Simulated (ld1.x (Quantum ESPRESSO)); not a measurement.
**A PAW potential for protactinium, from input to tests**

Aim: build the potential from the settings below, then test how well it stands in for the atom: other configurations, scattering, ghost states and the plane-wave cutoff that it needs.

The numbers are computed with ld1.x (Quantum ESPRESSO) 7.5 (PBE, scalar-relativistic, spin-unpolarised reference atom).

### 1 Starting point

Typed settings, in words:

```json
{
  "element": "protactinium (Pa, Z = 91)",
  "type": "PAW",
  "frozen core": "[Xe] 4f14 5d10",
  "valence charge": "13",
  "reference configuration": "5f1.5 6s2 6p6 6d1.5 7s2 7p0",
  "partial waves": "6s (bound): rcut 1.90, rcutus 2.30 bohr; 7s (bound): rcut 1.90, rcutus 2.30 bohr; 6p (bound): rcut 2.85, rcutus 3.85 bohr; 7p (bound, empty): rcut 2.85, rcutus 3.85 bohr; 6d (bound): rcut 2.45, rcutus 3.15 bohr; 6d channel at 1.5 Ry: rcut 2.45, rcutus 3.15 bohr; 5f (bound): rcut 1.45, rcutus 1.95 bohr; 5f channel at 3.5 Ry: rcut 1.45, rcutus 1.95 bohr",
  "local potential": "all-electron potential smoothed inside 1.65 bohr (lloc = -2)",
  "core correction": "Bessel-smoothed model core inside 1.10 bohr",
  "augmentation charge": "BESSEL, radius 1.20 bohr"
}
```

The nodes and maxima of the atom's own shells, from an earlier all-electron run, set the scale for the radii.

All-electron outer shells of the reference configuration (PBE, scalar-relativistic, ld1.x):

```tsv
shell	level (eV)	outermost node (bohr)	outermost maximum (bohr)
5p	-199.03	0.41	0.71
5d	-95.10	0.43	0.81
6s	-46.98	0.80	1.39
6p	-23.38	0.91	1.65
7s	-4.34	1.78	3.50
5f	-3.69	0.45	1.11
6d	-2.73	1.10	2.40
7p	-1.20	2.24	4.90
```

### 2 Generating the potential

The input, Pa.in:

```
 &input
   title='Pa', zed=91., rel=1, dft='PBE', iswitch=3,
   config='[Rn] 5f1.5 6d1.5 7s2 7p0',
   nld=4, rlderiv=4.20, eminld=-5.0, emaxld=5.0, deld=0.02
 /
 &inputp
   pseudotype=3, lpaw=.true., tm=.true., lloc=-2, rcloc=1.65,
   nlcc=.true., new_core_ps=.true., rcore=1.10,
   which_augfun='BESSEL', rmatch_augfun=1.20,
   file_pseudopw='Pa.UPF', file_wfcaegen='ae.wfc', file_wfcncgen='nc.wfc', file_beta='beta', file_chi='chi', file_wfcusgen='us.wfc'
 /
8
6S  1  0   2.00   0.00  1.90  2.30  0.0
7S  2  0   2.00   0.00  1.90  2.30  0.0
6P  2  1   6.00   0.00  2.85  3.85  0.0
7P  3  1   0.00   0.00  2.85  3.85  0.0
6D  3  2   1.50   0.00  2.45  3.15  0.0
6D  3  2   0.00   1.50  2.45  3.15  0.0
5F  4  3   1.50   0.00  1.45  1.95  0.0
5F  4  3   0.00   3.50  1.45  1.95  0.0
 &test
   configts(1)='5f1.5 6s2 6p6 6d1.5 7s2 7p0'
 /
```

On the command line:

```console
ld1.x < Pa.in > Pa.out
```

The output, Pa.out (without the banner and most projector matrices):

```text
     Program LD1 v.7.5
     --------------------------- All-electron run ----------------------------

     Pa
     scalar relativistic calculation

     atomic number is 91.00
     dft =PBE   lsd =0 sic =0 latt =0  beta=0.20 tr2=1.0E-14
     Exchange-correlation= PBE
                           (   1   4   3   4   0   0   0)
     mesh =1291 r(mesh) = 100.90107 a.u. xmin = -7.00 dx = 0.01250
     1 Ry =  13.60569312 eV, c = 137.03599908

     n l     nl                  e(Ry)          e(Ha)          e(eV)
     1 0     1S 1( 2.00)     -8309.5119     -4154.7560   -113056.6690
     2 0     2S 1( 2.00)     -1547.2604      -773.6302    -21051.5499
     2 1     2P 1( 6.00)     -1289.3668      -644.6834    -17542.7293
     3 0     3S 1( 2.00)      -389.2568      -194.6284     -5296.1086
     3 1     3P 1( 6.00)      -317.5021      -158.7510     -4319.8361
     4 0     4S 1( 2.00)       -98.5609       -49.2805     -1340.9896
     4 1     4P 1( 6.00)       -75.1240       -37.5620     -1022.1147
     3 2     3D 1(10.00)      -254.4170      -127.2085     -3461.5190
     5 0     5S 1( 2.00)       -21.8152       -10.9076      -296.8116
     5 1     5P 1( 6.00)       -14.6284        -7.3142      -199.0297
     4 2     4D 1(10.00)       -51.2446       -25.6223      -697.2181
     6 0     6S 1( 2.00)        -3.4529        -1.7265       -46.9796
     5 2     5D 1(10.00)        -6.9895        -3.4947       -95.0964
     4 3     4F 1(14.00)       -25.8043       -12.9021      -351.0848
     6 1     6P 1( 6.00)        -1.7182        -0.8591       -23.3775
     5 3     5F 1( 1.50)        -0.2712        -0.1356        -3.6896
     6 2     6D 1( 1.50)        -0.2010        -0.1005        -2.7349
     7 0     7S 1( 2.00)        -0.3190        -0.1595        -4.3403
     7 1     7P 1( 0.00)        -0.0885        -0.0442        -1.2038

     final scf error:  9.6E-15 reached in  38 iterations

     Etot =  -54411.813929 Ry,  -27205.906965 Ha, -740310.442583 eV

     Ekin =   63787.195547 Ry,   31893.597774 Ha,  867869.007795 eV
     Encl = -137552.888421 Ry,  -68776.444210 Ha,-1871502.388031 eV
     Eh   =   20279.014318 Ry,   10139.507159 Ha,  275910.045650 eV
     Exc  =    -925.135374 Ry,    -462.567687 Ha,  -12587.107998 eV

     normalization and overlap integrals

     s(1S/1S) =  1.000000  <r> =   0.0139  <r2> =    0.0003  r(max) =   0.0082
     s(2S/2S) =  1.000000  <r> =   0.0582  <r2> =    0.0040  r(max) =   0.0492
     s(2P/2P) =  1.000000  <r> =   0.0541  <r2> =    0.0036  r(max) =   0.0419
     s(3S/3S) =  1.000000  <r> =   0.1502  <r2> =    0.0258  r(max) =   0.1390
     s(3P/3P) =  1.000000  <r> =   0.1543  <r2> =    0.0276  r(max) =   0.1407
     s(4S/4S) =  1.000000  <r> =   0.3258  <r2> =    0.1197  r(max) =   0.3093
     s(4P/4P) =  1.000000  <r> =   0.3506  <r2> =    0.1395  r(max) =   0.3293
     s(3D/3D) =  1.000000  <r> =   0.1403  <r2> =    0.0230  r(max) =   0.1152
     s(5S/5S) =  1.000000  <r> =   0.6817  <r2> =    0.5192  r(max) =   0.6467
     s(5P/5P) =  1.000000  <r> =   0.7676  <r2> =    0.6610  r(max) =   0.7147
     s(4D/4D) =  1.000000  <r> =   0.3642  <r2> =    0.1526  r(max) =   0.3334
     s(6S/6S) =  1.000000  <r> =   1.5012  <r2> =    2.5158  r(max) =   1.3863
     s(5D/5D) =  1.000000  <r> =   0.9051  <r2> =    0.9301  r(max) =   0.8099
     s(4F/4F) =  1.000000  <r> =   0.3622  <r2> =    0.1539  r(max) =   0.2906
     s(6P/6P) =  1.000000  <r> =   1.8464  <r2> =    3.8357  r(max) =   1.6514
     s(5F/5F) =  1.000000  <r> =   1.5430  <r2> =    3.0045  r(max) =   1.1070
     s(6D/6D) =  1.000000  <r> =   3.1969  <r2> =   12.1870  r(max) =   2.4028
     s(7S/7S) =  1.000000  <r> =   4.0573  <r2> =   18.5981  r(max) =   3.4961
     s(7P/7P) =  1.000000  <r> =   6.0319  <r2> =   41.7930  r(max) =   4.8995

     ------------------------ End of All-electron run ------------------------

     --------------------- Generating PAW atomic setup --------------------

      Generating local potential from pseudized AE potential:
      Matching radius rcloc =   1.6500
      Enforcing V''(0)=0 (lloc=-2)

      Local pseudo, rcloc= 1.631 Estimated cut-off energy=    11.81 Ry

      Computing core charge for nlcc:

       r > 1.11 : true rho core
      Core charge pseudized with two Bessel functions
      Integrated core pseudo-charge :  28.92
      Wfc-us  6S rcutus= 2.314  Estimated cut-off energy=    10.34 Ry
      Wfc-us  7S rcutus= 2.314  Estimated cut-off energy=    20.54 Ry
      Wfc-us  6P rcutus= 3.816  Estimated cut-off energy=     6.21 Ry
      Wfc-us  7P rcutus= 3.816  Estimated cut-off energy=    11.58 Ry
      Wfc-us  6D rcutus= 3.124  Estimated cut-off energy=    11.69 Ry
      Wfc-us  6D rcutus= 3.124  Estimated cut-off energy=    20.92 Ry
      Wfc-us  5F rcutus= 1.943  Estimated cut-off energy=    41.96 Ry
      Wfc-us  5F rcutus= 1.943  Estimated cut-off energy=    36.95 Ry

     Required augmentation: BESSEL   radius:    1.200000
     Suggested rho cutoff for augmentation: 105.91 Ry

     Estimated PAW energy = -995.656084 Ryd

     The PAW screened D coefficients
    10.66424     4.53496     0.00000     0.00000     0.00000     0.00000
     0.00000     0.00000
     4.53496     1.92559     0.00000     0.00000     0.00000     0.00000
     0.00000     0.00000
     0.00000     0.00000    -0.84503     1.36316     0.00000     0.00000
     0.00000     0.00000
     0.00000     0.00000     1.36316     2.43953     0.00000     0.00000
     0.00000     0.00000
     0.00000     0.00000     0.00000     0.00000     0.32170     0.59930
     0.00000     0.00000
     0.00000     0.00000     0.00000     0.00000     0.59930     0.73679
     0.00000     0.00000
     0.00000     0.00000     0.00000     0.00000     0.00000     0.00000
    -1.13608    -0.08391
     0.00000     0.00000     0.00000     0.00000     0.00000     0.00000
    -0.08391     0.68473

     The PAW descreened D coefficients (US)
    -0.23857    -0.55034     0.00000     0.00000     0.00000     0.00000
     0.00000     0.00000
    -0.55034    -0.46854     0.00000     0.00000     0.00000     0.00000
     0.00000     0.00000
     0.00000     0.00000     9.84643    -3.08129     0.00000     0.00000
     0.00000     0.00000
     0.00000     0.00000    -3.08129    -7.09570     0.00000     0.00000
     0.00000     0.00000
     0.00000     0.00000     0.00000     0.00000     0.44174    -0.73786
     0.00000     0.00000
     0.00000     0.00000     0.00000     0.00000    -0.73786    -2.67490
     0.00000     0.00000
     0.00000     0.00000     0.00000     0.00000     0.00000     0.00000
     4.73352     4.38605
     0.00000     0.00000     0.00000     0.00000     0.00000     0.00000
     4.38605     3.71164

     ------------------- End of pseudopotential generation -------------------

     [... the all-electron block is printed once more ...]


     Computing logarithmic derivative in   4.19088
     Computing logarithmic derivative in   4.19088
     Computing the partial wave expansion
     R is outside the sphere for l=    0 j= 0.00
     R is outside the sphere for l=    0 j= 0.00
     R is outside the sphere for l=    1 j= 0.00
     R is outside the sphere for l=    1 j= 0.00
     R is outside the sphere for l=    2 j= 0.00
     R is outside the sphere for l=    2 j= 0.00
     R is outside the sphere for l=    3 j= 0.00
     R is outside the sphere for l=    3 j= 0.00

     ---------------------- Testing the pseudopotential ----------------------

     Pa
     scalar relativistic calculation

     atomic number is 91.00   valence charge is 13.00
     dft = SLA  PW   PBX  PBC   lsd =0 sic =0 latt =0  beta=0.20 tr2=1.0E-14
     mesh =1291 r(mesh) = 100.90107 xmin = -7.00 dx = 0.01250

     n l     nl             e AE (Ry)        e PS (Ry)    De AE-PS (Ry)
     4 3     5F   1( 1.50)       -0.27118       -0.27119        0.00000
     1 0     6S   1( 2.00)       -3.45294       -3.45298        0.00004
     2 1     6P   1( 6.00)       -1.71821       -1.71819       -0.00002
     3 2     6D   1( 1.50)       -0.20101       -0.20100       -0.00000
     2 0     7S   1( 2.00)       -0.31900       -0.31900       -0.00001
     3 1     7P   1( 0.00)       -0.08848       -0.08851        0.00004

     eps = 6.5E-15  iter = 18

     Etot =  -54411.813929 Ry,  -27205.906965 Ha, -740310.442583 eV
     Etotps =  -995.656072 Ry,    -497.828036 Ha,  -13546.590968 eV

     Ekin =     175.417000 Ry,      87.708500 Ha,    2386.669876 eV
     Encl =    -316.495427 Ry,    -158.247714 Ha,   -4306.139661 eV
     Ehrt =      70.557689 Ry,      35.278844 Ha,     959.986263 eV
     Ecxc =    -925.135334 Ry,    -462.567667 Ha,  -12587.107446 eV
     (Ecc =     -83.496332 Ry,     -41.748166 Ha,   -1136.025466 eV)

     ---------------------- End of pseudopotential test ----------------------
```

Wall time 6.2 s (1 thread of Intel Xeon Platinum 8175M at 2.50GHz, shared host). This counts the later configuration tests of the new file too.

All-electron and pseudo partial waves u(r) = r·R(r), from the program's wave files:

| r (bohr) | 7s AE | 7s PS |
| --- | --- | --- |
| 0.192 | -0.0614 | -0.2030 |
| 0.385 | 0.0381 | -0.3751 |
| 0.578 | 0.1756 | -0.4902 |
| 0.770 | 0.0043 | -0.5352 |
| 0.962 | -0.1912 | -0.5117 |
| 1.155 | -0.2782 | -0.4308 |
| 1.348 | -0.2550 | -0.3114 |
| 1.540 | -0.1614 | -0.1738 |
| 1.732 | -0.0352 | -0.0333 |
| 1.925 | 0.0977 | 0.1005 |
| 2.118 | 0.2207 | 0.2213 |
| 2.310 | 0.3253 | 0.3253 |
| 2.502 | 0.4097 | 0.4097 |
| 2.695 | 0.4745 | 0.4745 |
| 2.888 | 0.5210 | 0.5210 |
| 3.080 | 0.5517 | 0.5517 |
| 3.272 | 0.5690 | 0.5690 |
| 3.465 | 0.5753 | 0.5753 |
| 3.658 | 0.5726 | 0.5726 |
| 3.850 | 0.5628 | 0.5628 |
| 4.043 | 0.5471 | 0.5471 |
| 4.235 | 0.5273 | 0.5273 |
| 4.428 | 0.5042 | 0.5042 |
| 4.620 | 0.4791 | 0.4791 |
| 4.812 | 0.4526 | 0.4526 |
| 5.005 | 0.4253 | 0.4253 |

### 3 Transferability test

The input, Pa.test.in:

```
 &input
   title='Pa', zed=91., rel=1, dft='PBE', iswitch=2,
   config='[Rn] 5f1.5 6d1.5 7s2 7p0'
 /
 &test
   file_pseudo='Pa.UPF', nconf=8,
   configts(1)='5f1.5 6s2 6p6 6d1.5 7s2 7p0',
   configts(2)='5f2 6s2 6p6 6d1 7s2 7p0',
   configts(3)='5f2 6s2 6p6 6d1 7s1 7p0',
   configts(4)='5f2 6s2 6p6 6d1 7s0 7p0',
   configts(5)='5f2 6s2 6p6 6d2 7s1 7p0',
   configts(6)='5f2 6s2 6p5 6d1 7s2 7p0',
   configts(7)='5f2 6s2 6p6 6d0 7s2 7p0',
   configts(8)='5f2 6s2 6p6 6d1.5 7s1.5 7p0'
 /
```

On the command line:

```console
ld1.x < Pa.test.in > Pa.test.out
```

Pa.test.out, the pseudopotential blocks:

```text
     ---------------------- Testing the pseudopotential ----------------------

     Pa
     scalar relativistic calculation

     atomic number is 91.00   valence charge is 13.00
     dft =SLA  PW   PBX  PBC   lsd =0 sic =0 latt =0  beta=0.20 tr2=1.0E-14
     mesh =1291 r(mesh) = 100.90107 xmin = -7.00 dx = 0.01250

     n l     nl             e AE (Ry)        e PS (Ry)    De AE-PS (Ry)
     4 3     5F   1( 1.50)       -0.27118       -0.27119        0.00000
     1 0     6S   1( 2.00)       -3.45294       -3.45298        0.00004
     2 1     6P   1( 6.00)       -1.71821       -1.71819       -0.00002
     3 2     6D   1( 1.50)       -0.20101       -0.20100       -0.00000
     2 0     7S   1( 2.00)       -0.31900       -0.31900       -0.00001
     3 1     7P   1( 0.00)       -0.08848       -0.08851        0.00004

     eps = 5.4E-15  iter = 18

     Etot =  -54411.813929 Ry,  -27205.906964 Ha, -740310.442581 eV
     Etotps =  -995.656072 Ry,    -497.828036 Ha,  -13546.590967 eV

     Ekin =     175.417001 Ry,      87.708500 Ha,    2386.669882 eV
     Encl =    -316.495428 Ry,    -158.247714 Ha,   -4306.139667 eV
     Ehrt =      70.557689 Ry,      35.278844 Ha,     959.986263 eV
     Ecxc =    -925.135334 Ry,    -462.567667 Ha,  -12587.107446 eV
     (Ecc =     -83.496332 Ry,     -41.748166 Ha,   -1136.025466 eV)

     ---------------------- End of pseudopotential test ----------------------
```

7 tests gave no usable energy difference (5f2 6s2 6p6 6d1 7s2 7p0; 5f2 6s2 6p6 6d1 7s1 7p0; 5f2 6s2 6p6 6d1 7s0 7p0; 5f2 6s2 6p6 6d2 7s1 7p0; others); the test run stopped with "negative rho".

### 4 Logarithmic derivatives

Taken from the files of the generation run. The phase is arctan(r·u′/u) with u = r·R, unwrapped, with energies in Ry. A pole is an energy at which the radial function vanishes at the test radius. The pseudo phase is shifted by a multiple of π to meet the all-electron one at the reference energy. Levels narrower than the energy grid can be missing from the poles. Left out: p, where the overlap operator is not positive , so their phases aren't trusted. The last column is the largest difference on the grid between −1 and +1 Ry.

| channel | radius (bohr) | reference (Ry) | poles AE | poles PS | window around the reference with phases within 0.05 rad (Ry) | largest difference near zero (rad) |
| --- | --- | --- | --- | --- | --- | --- |
| s | 4.19 | -0.32 | -3.45, 0.38, 4.01 | -3.45, 0.38, 3.26, 4.85 | below 1.6 | 0.004 |
| d | 4.19 | -0.20 | 0.05, 2.75 | 0.05, 2.76 | below 4.3 | 0.001 |
| f | 4.19 | -0.27 | -0.25, 1.84 | -0.25, 1.85 | the whole range | 0.008 |

Phases (rad) along the scan:

| E (Ry) | f AE | f PS | s AE | s PS |
| --- | --- | --- | --- | --- |
| -5.00 | 1.467 | 1.467 | 1.458 | 1.458 |
| -4.48 | 1.461 | 1.461 | 1.450 | 1.450 |
| -3.96 | 1.454 | 1.454 | 1.441 | 1.441 |
| -3.44 | 1.447 | 1.447 | -1.683 | -1.683 |
| -2.92 | 1.437 | 1.437 | -1.725 | -1.725 |
| -2.40 | 1.424 | 1.424 | -1.746 | -1.746 |
| -1.88 | 1.408 | 1.408 | -1.779 | -1.779 |
| -1.36 | 1.383 | 1.383 | -1.842 | -1.842 |
| -0.84 | 1.341 | 1.341 | -2.027 | -2.027 |
| -0.32 | 1.010 | 1.010 | -3.830 | -3.830 |
| 0.20 | -1.970 | -1.969 | -4.648 | -4.649 |
| 0.72 | -2.942 | -2.934 | -4.798 | -4.800 |
| 1.24 | -4.469 | -4.467 | -4.936 | -4.945 |
| 1.76 | -4.692 | -4.691 | -5.390 | -5.538 |
| 2.28 | -4.808 | -4.808 | -7.349 | -7.493 |
| 2.80 | -4.996 | -4.995 | -7.692 | -7.754 |
| 3.32 | -6.682 | -6.681 | -7.788 | -7.867 |
| 3.84 | -7.650 | -7.650 | -7.840 | -8.833 |
| 4.36 | -7.779 | -7.778 | -7.880 | -10.928 |
| 4.88 | -7.838 | -7.837 | -7.922 | -10.998 |

### 5 Plane-wave convergence, by spherical Bessel functions

A separate test, outside the generator: the pseudo-atom's Hamiltonian at the reference potential is diagonalised in spherical Bessel functions j_l(qr) that vanish at 20 bohr, with q² up to the cutoff.

No cutoffs are read. The overlap operator is not positive in p (lowest eigenvalue -0.441), so the test is not defined there. The ghost test is not conclusive.

### 6 What came out

| quantity | value |
| --- | --- |
| cutoffs | not determined |
| bound ghosts | not determined |
| configuration tests | no usable energy difference |
| largest phase difference near zero energy, channels read | 0.008 rad |
| lowest eigenvalue of the overlap (Bessel basis) | -0.441 (p) |

What this shows: The overlap operator is not positive definite in p, so a plane-wave run would break down once the basis is large enough. The test run broke off, so later configurations gave nothing; no test gave an energy difference. No cutoffs are read. Ghosts could not be judged. Near zero energy the phases of the channels with partial waves that could be evaluated agree within 0.008 rad. These are tests on the free atom; a crystal test is still owed.
